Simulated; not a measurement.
# FeSi (Pm-3m): magnetic orders compared, part 2 of 2

Aim: at the geometry relaxed with parallel moments, start FeSi (Pm-3m) in several magnetic orders and compare their energies.

DFT PBE, scalar-relativistic, plane waves, PAW. Earlier steps stand in the parts before.

## (6) Ferromagnetic, larger cell

File input.yaml:

```yaml
crystal:
  lattice:
    - [2.7590005581, 0.0, 0.0]
    - [0.0, 2.7590005581, 0.0]
    - [0.0, 0.0, 5.5180011162]
  atoms:
    - { symbol: Fe, position: [0.0, 0.0, 0.0], spin: 2.5 }
    - { symbol: Si, position: [0.5, 0.5, 0.25] }
    - { symbol: Fe, position: [0.0, 0.0, 0.5], spin: 2.5 }
    - { symbol: Si, position: [0.5, 0.5, 0.75] }
basis:
  ecutwfc: 420
  ecutrho_ratio: 4
kpoints:
  mp_grid: { grid: [12, 12, 6] }
hamiltonian:
  xc: pbe
scf:
  occupations: { method: gaussian, width: 0.05 }
  lower_state_search: "off"
output:
  forces: true
  stress: true
  eigenvalues: true
  populations: true
magnetization:
  spin_polarized: true
```

Run with:

```sh
$ dft run input.yaml --threads 1 --pin off --max-ram 2560MiB --backend cpu --events-out ev --progress --plain --runs-dir out
```

The log of the run, shortened:

```text
Warning: RAYON_NUM_THREADS=1 ignored (pool sized by the plan → 1); use --threads N
[...]
Pseudopotentials: kind: paw
Pseudopotential: Fe, paw, valence charge 16, recommended cutoff 420 eV (normal), Fe.paw
Pseudopotential: Si, paw, valence charge 4, recommended cutoff 420 eV (normal), Si.paw
Functional definition: PBE
[...]
Crystal: 4 atoms, lattice volume = 42.003 Å³
Basis set: ecut = 420 eV, 855 PW (Γ), exchange–correlation on 40×40×80 points (8 copies of the dense FFT grid, shifted against one another)
Bands: 27, of which v1, the nominal top of the filled ones, is band 20 counted from 1 (19 counted from 0)
Symmetry: 32 space group operations
Space group: Pm-3m (ITA 221), of the structure as read, at distance tolerance 3.5e-5 Å
Magnetic group: BNS 221.92 (UNI 1594), of the structure as read, at distance tolerance 3.5e-5 Å
k-points: 112 of 864
[...]
Starting moments: Σ|m| = 5 μB on 2 of 4 sites
[...]
WARN: the starting moments were not kept: the SCF closed with an absolute magnetisation of 4.5e-5 μB, where they sum to 5 μB in size (2 sites). That is at most 0.1 of that sum. Measured as dr2_m measures the in/out step, that magnetisation stands 1.3e-9 eV from none, at or under the [...]
Per-site moments (μB) at R_I (Å): [(1.7909551651533336e-5, 0.9856128861026431), (-1.7510114028934134e-6, 0.9856128861026431), (1.7909551651533336e-5, 0.9856128861026431), (-1.7510114028934134e-6, 0.9856128861026431)]
Free energy (F): -10234.528243 eV
[...]
E sigma→0 (E₀):  -10234.526967 eV
Entropy (-TS):   -0.002553 eV (-0.638 meV/atom)
Fermi energy:    18.369731 eV
[...]
--- Forces (eV/Å), atoms counted from 1 ---
  atom   1  Fe    -0.00000000    -0.00000000     0.00000000
  atom   2  Si     0.00000000     0.00000000     0.00000000
  atom   3  Fe    -0.00000000    -0.00000000     0.00000000
  atom   4  Si     0.00000000     0.00000000     0.00000000
[...]
--- Stress (GPa, compression-positive) ---
        0.031041      -0.000000       0.000000
       -0.000000       0.031041       0.000000
        0.000000       0.000000       0.031042
  P = ⅓ Tr σ = 0.0310 GPa (0.310 kbar)
--- Band table (eV; the first three rows and the last of 224) ---
[... band rows left out ...]
[...]
--- Löwdin populations: 4 sites ---
  site symbol       q [e]    m [muB]
     0     Fe     15.8334     0.0000
     1     Si      3.8880    -0.0000
     2     Fe     15.8334     0.0000
     3     Si      3.8880    -0.0000
  spilling = 0.013930 (of n_electrons = 40.000000)
```

Wall time 30 s (1 thread of Arm Neoverse V2, shared host); peak memory 0.43 GiB.

Result: volume 10.501 Å³/atom, pressure 0.03 GPa, metallic, no moment left.

## (7) Antiferromagnetic, propagation vector (0, 0, 1/2)

input.yaml: that of step 6 with these lines changed.

```diff
@@ -8,3 +8,3 @@
     - { symbol: Si, position: [0.5, 0.5, 0.25] }
-    - { symbol: Fe, position: [0.0, 0.0, 0.5], spin: 2.5 }
+    - { symbol: Fe, position: [0.0, 0.0, 0.5], spin: -2.5 }
     - { symbol: Si, position: [0.5, 0.5, 0.75] }
```

Run with:

```sh
$ dft run input.yaml --threads 1 --pin off --max-ram 2560MiB --backend cpu --events-out ev --progress --plain --runs-dir out
```

The log of the run, shortened:

```text
Warning: RAYON_NUM_THREADS=1 ignored (pool sized by the plan → 1); use --threads N
[...]
[... 4 set-up lines as earlier in the session ...]
[...]
Crystal: 4 atoms, lattice volume = 42.003 Å³
Basis set: ecut = 420 eV, 855 PW (Γ), exchange–correlation on 40×40×80 points (8 copies of the dense FFT grid, shifted against one another)
Bands: 27, of which v1, the nominal top of the filled ones, is band 20 counted from 1 (19 counted from 0)
[... 2 set-up lines as earlier in the session ...]
Magnetic group: BNS 123.348 (UNI 1008), of the structure as read, at distance tolerance 3.5e-5 Å
k-points: 112 of 864
[...]
Starting moments: Σ|m| = 5 μB on 2 of 4 sites
Starting magnetic order: antiferromagnet; a translation exchanges its spin sublattices: spin-degenerate at every k-point
[...]
WARN: the starting moments were not kept: the SCF closed with an absolute magnetisation of 3.7e-5 μB, where they sum to 5 μB in size (2 sites). That is at most 0.1 of that sum. Measured as dr2_m measures the in/out step, that magnetisation stands 1.0e-9 eV from none, at or under the [...]
Per-site moments (μB) at R_I (Å): [(-1.5875223179662447e-5, 0.9856128861026431), (1.003400602500078e-22, 0.9856128861026431), (1.5875223179662447e-5, 0.9856128861026431), (-2.985363006963362e-22, 0.9856128861026431)]
Free energy (F): -10234.528243 eV
[...]
E sigma→0 (E₀):  -10234.526967 eV
Entropy (-TS):   -0.002553 eV (-0.638 meV/atom)
Fermi energy:    18.369732 eV
[...]
--- Forces (eV/Å), atoms counted from 1 ---
  atom   1  Fe    -0.00000000     0.00000000     0.00000000
  atom   2  Si    -0.00000000     0.00000000    -0.00000000
  atom   3  Fe    -0.00000000     0.00000000     0.00000000
  atom   4  Si    -0.00000000    -0.00000000     0.00000000
[...]
--- Stress (GPa, compression-positive) ---
        0.031021       0.000000       0.000000
        0.000000       0.031021       0.000000
        0.000000       0.000000       0.031010
  P = ⅓ Tr σ = 0.0310 GPa (0.310 kbar)
--- Band table (eV; the first three rows and the last of 224) ---
[... band rows left out ...]
[...]
--- Löwdin populations: 4 sites ---
  site symbol       q [e]    m [muB]
     0     Fe     15.8334    -0.0000
     1     Si      3.8880    -0.0000
     2     Fe     15.8334     0.0000
     3     Si      3.8880    -0.0000
  spilling = 0.013930 (of n_electrons = 40.000000)
```

Wall time 16 s (1 thread of Arm Neoverse V2, shared host); peak memory 0.42 GiB.

Result: volume 10.501 Å³/atom, pressure 0.03 GPa, no gap, no moment left.

In this order, neighbours among magnetic atoms: 4 of 6 parallel, 4 of 12 parallel (shell by shell, nearest first).

## (8) No spin polarisation

File input.yaml:

```yaml
crystal:
  lattice:
    - [2.7590005581, 0.0, 0.0]
    - [0.0, 2.7590005581, 0.0]
    - [0.0, 0.0, 2.7590005581]
  atoms:
    - { symbol: Fe, position: [0.0, 0.0, 0.0] }
    - { symbol: Si, position: [0.5, 0.5, 0.5] }
basis:
  ecutwfc: 420
  ecutrho_ratio: 4
kpoints:
  mp_grid: { grid: [16, 16, 16] }
hamiltonian:
  xc: pbe
scf:
  occupations: { method: gaussian, width: 0.05 }
output:
  forces: true
  stress: true
  eigenvalues: true
```

Run with:

```sh
$ dft run input.yaml --threads 1 --pin off --max-ram 2560MiB --backend cpu --events-out ev --progress --plain --runs-dir out
```

The log of the run, shortened:

```text
Warning: RAYON_NUM_THREADS=1 ignored (pool sized by the plan → 1); use --threads N
[...]
[... 4 set-up lines as earlier in the session ...]
[...]
Crystal: 2 atoms, lattice volume = 21.002 Å³
Basis set: ecut = 420 eV, 437 PW (Γ), exchange–correlation on 40×40×40 points (8 copies of the dense FFT grid, shifted against one another)
Bands: 14, of which v1, the nominal top of the filled ones, is band 10 counted from 1 (9 counted from 0)
[... 1 set-up line as earlier in the session ...]
Space group: Pm-3m (ITA 221), of the structure as read, at distance tolerance 2.8e-5 Å
k-points: 165 of 4096
[...]
SCF iter   1: F=—  HF=-5117.270879 eV  |F-HF|=—  |Δ(HF+E_count)|=         —  Δρ=1.95e-2  dr2=5.05e-2  ethr=1.77e-3  ⟨swp⟩=4.7  Hψ=11708  notcnv=0
[...]
SCF iter   6: F=-5117.264743 eV  HF=-5117.264743 eV  |F-HF|=4.57e-10  |Δ(HF+E_count)|=   4.96e-8  Δρ=2.17e-6  dr2=3.13e-10  ethr=5.00e-10  ⟨swp⟩=5.0  Hψ=10006  notcnv=0
[...]
SCF converged after 6 iterations
Free energy (F): -5117.264743 eV
[...]
E sigma→0 (E₀):  -5117.264490 eV
Entropy (-TS):   -0.000506 eV (-0.253 meV/atom)
Fermi energy:    18.331650 eV
[...]
--- Forces (eV/Å), atoms counted from 1 ---
  atom   1  Fe    -0.00000000     0.00000000     0.00000000
  atom   2  Si     0.00000000     0.00000000     0.00000000
[...]
--- Stress (GPa, compression-positive) ---
       -0.022414       0.000000       0.000000
        0.000000      -0.022414       0.000000
        0.000000       0.000000      -0.022414
  P = ⅓ Tr σ = -0.0224 GPa (-0.224 kbar)
--- Band table (eV; the first three rows and the last of 165) ---
  k-point 0: bands = ["-68.8431", "-34.9074", "-34.9074", "-34.9074", "4.0118", "14.4920", "14.4920", "17.4669", "17.4669", "17.4669", "21.5573", "21.5573", "21.5573", "26.3753"]
[...]
```

It took 2.3 s on 1 thread of Arm Neoverse V2, shared host; peak memory 0.32 GiB.

Read off: volume 10.501 Å³/atom, pressure -0.02 GPa, no gap.

## (9) Comparison

Orders of one name are numbered as they were run above.

| order | above the lowest (meV/atom) | largest moment (μB) | pressure (GPa) | gap on the mesh (eV) | order kept |
| --- | --- | --- | --- | --- | --- |
| ferromagnetic | 0.0 | 0.00 | 0.0 | 0.00 | no |
| antiferromagnetic, propagation vector (1/2, 1/2, 1/2) | 0.0 | 0.00 | -0.1 | 0.00 | no |
| antiferromagnetic, propagation vector (0, 1/2, 1/2) | 0.0 | 0.00 | 0.0 | 0.00 | no |
| antiferromagnetic, propagation vector (0, 0, 1/2) | 0.0 | 0.00 | 0.0 | 0.00 | no |
| no spin polarisation | 0.0 | 0.00 | 0.0 | 0.00 | yes |

The first row is the run of the earlier session that started with parallel moments (-2558.6322 eV/atom). A larger cell is measured against the parallel state in that same cell where that was run, so that mesh errors cancel.

The work goes on in this order: no spin polarisation, the lowest.

## (10) Relaxing the chosen order

input.yaml: that of step 8 with these lines changed.

```diff
@@ -21 +21,5 @@
   eigenvalues: true
+relax:
+  f_tol: 0.01
+  max_steps: 30
+  cell: { stress_tol: 0.05 }
```

Run with:

```sh
$ dft run input.yaml --threads 1 --pin off --max-ram 2560MiB --backend cpu --events-out ev --progress --plain --runs-dir out
```

The log of the run, shortened:

```text
Warning: RAYON_NUM_THREADS=1 ignored (pool sized by the plan → 1); use --threads N
[...]
[... 4 set-up lines as earlier in the session ...]
[...]
Crystal: 2 atoms, lattice volume = 21.002 Å³
Basis set: ecut = 420 eV, 437 PW (Γ), exchange–correlation on 40×40×40 points (8 copies of the dense FFT grid, shifted against one another)
Bands: 14, of which v1, the nominal top of the filled ones, is band 10 counted from 1 (9 counted from 0)
[... 2 set-up lines as earlier in the session ...]
k-points: 165 of 4096
[...]
SCF iter   1: F=—  HF=-5117.270879 eV  |F-HF|=—  |Δ(HF+E_count)|=         —  Δρ=1.95e-2  dr2=5.05e-2  ethr=1.77e-3  ⟨swp⟩=4.7  Hψ=11708  notcnv=0
[...]
--- Forces (eV/Å), atoms counted from 1 ---
  atom   1  Fe    -0.00000000    -0.00000000     0.00000000
  atom   2  Si     0.00000000    -0.00000000    -0.00000000
[...]
--- Stress (GPa, compression-positive) ---
       -0.022397       0.000000       0.000000
        0.000000      -0.022397       0.000000
        0.000000       0.000000      -0.022397
  P = ⅓ Tr σ = -0.0224 GPa (-0.224 kbar)
--- Band table (eV; the first three rows and the last of 165) ---
  k-point 0: bands = ["-68.8431", "-34.9074", "-34.9074", "-34.9074", "4.0118", "14.4920", "14.4920", "17.4668", "17.4668", "17.4668", "21.5573", "21.5573", "21.5573", "26.3753"]
[...]
--- Relaxed structure (1 steps of the walk, 1 accepted, 1 SCFs on fresh bases) ---
  F+E_penalty+E_count = -5117.26474281 eV   max|allowed force component| = 6.327e-31 eV/Å   (the final SCF, on the basis selected at the relaxed cell)
  cell:  # Å, volume = 21.0017 Å³
    - [2.7590005581, 0.0, 0.0]
    - [0.0, 2.7590005581, 0.0]
    - [0.0, 0.0, 2.7590005581]
  atoms:
    - { symbol: Fe, position: [0.0, 0.0, 0.0] }
    - { symbol: Si, position: [0.5, 0.5, 0.5] }
```

It took 5.9 s on 1 thread of Arm Neoverse V2, shared host; peak memory 0.34 GiB.

Step by step:

```
step  energy from step 1 (meV/atom)  largest force component (eV/Å)  pressure (GPa)  volume (Å³/atom)
   1                            0.0                           0.000           -0.02            10.501
   2                            0.0                           0.000           -0.02            10.501
```

Step 1 is the start. Step 2 repeats the geometry before it on a plane-wave basis chosen anew for the final cell, which leaves the energy as it was. The run keeps the 48 symmetry operations that it found, so it can't reach a distortion that breaks them.

This gives: volume 10.501 Å³/atom, pressure -0.02 GPa, a metal on this mesh.

## (11) Results

The summary covers parts 1 to 2.

| quantity | value |
| --- | --- |
| orders tried | 5 |
| lowest | no spin polarisation |
| largest moment there | 0.00 μB |
| volume in the chosen order | 10.50 Å³/atom at -0.02 GPa |

In words: Of the orders that kept their pattern, the lowest is: no spin polarisation. Where the order wasn't kept, moments died or turned during the run, so that row belongs to another state than the one started. Only these orders were tried, at zero temperature; the one found in experiment may not be among them. A run loses the moments it was seeded with; other starts can end magnetic.
